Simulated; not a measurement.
Run this with the program, Python API and show what comes out.

`bde_c2h6clfsi.py`
```python
"""X-H bond energies of C2H6ClFSi without relaxation."""

import dft as az


def energy_of(molecule, charge=0, unpaired=0):
    calc = (
        molecule.calculation()
        .basis(gaussian="def2-TZVP")  # the orbital basis, by name
        .functional("b3lyp", dispersion="d4")
    )
    if charge:
        calc = calc.charge(charge)
    if unpaired:
        calc = calc.spin("collinear", total=unpaired)
    report = calc.run(threads=1, backend="cpu").report
    if report["published_state_doubts"]:
        print("  doubts:", report["published_state_doubts"])
    return report["free_energy_ev"]

GEOMETRY = """
C    -1.35570   -0.34470    0.66100
Si    0.40030    0.07350    0.54250
Cl    1.40530   -1.47230    1.40110
C     1.05810    0.29180   -1.19800
F     0.27100    1.26690   -1.81410
H    -1.72030   -0.42310    1.68640
H    -1.62620   -1.21020    0.10260
H    -1.96090    0.53290    0.22080
H     0.72100    1.29560    1.40400
H     2.04260    0.56050   -1.22190
H     0.83030   -0.62780   -1.76380
"""

def without(molecule, index):
    rest = az.Crystal.molecule()
    for i, site in enumerate(molecule.cartesian_sites):
        if i != index:
            rest = rest.atom(site.symbol, site.position_ang)
    return rest

c2h6clfsi = az.Crystal.molecule()
for line in GEOMETRY.strip().splitlines():
    symbol, *xyz = line.split()
    c2h6clfsi = c2h6clfsi.atom(symbol, [float(v) for v in xyz])

whole = energy_of(c2h6clfsi, 0)
hydrogen = energy_of(az.Crystal.molecule().atom("H", (0, 0, 0)), 0, 1)
print(f"E(molecule) = {whole:.5f} eV, E(H) = {hydrogen:.5f} eV")
for index in [7, 8, 10]:
    radical = energy_of(without(c2h6clfsi, index), 0, 1)
    print(f"H{index}: homolysis {23.060548 * (radical + hydrogen - whole):.1f} kcal/mol")
    anion = energy_of(without(c2h6clfsi, index), -1)
    print(f"H{index}: loss of a proton {23.060548 * (anion - whole):.1f} kcal/mol")
```

Running `python bde_c2h6clfsi.py` prints:
```text
E(molecule) = -25294.56939 eV, E(H) = -13.66431 eV
H7: homolysis 110.3 kcal/mol
H7: loss of a proton 395.0 kcal/mol
H8: homolysis 95.4 kcal/mol
H8: loss of a proton 396.1 kcal/mol
H10: homolysis 106.0 kcal/mol
H10: loss of a proton 399.0 kcal/mol
```

Total energies depend on the basis set; only differences at equal settings carry meaning. The geometry is a force-field or estimated start, not a minimum of this method, and the basis set is short of its limit. All parts are taken at fixed geometry, without zero-point energy. b3lyp holds the VWN-RPA fit, as in Gaussian; the form of ORCA and Turbomole is b3lyp5. Anions want diffuse functions, which this basis lacks. The whole script took 84 s on 1 thread of Arm Neoverse V1 (shared host), peak memory 0.61 GiB.
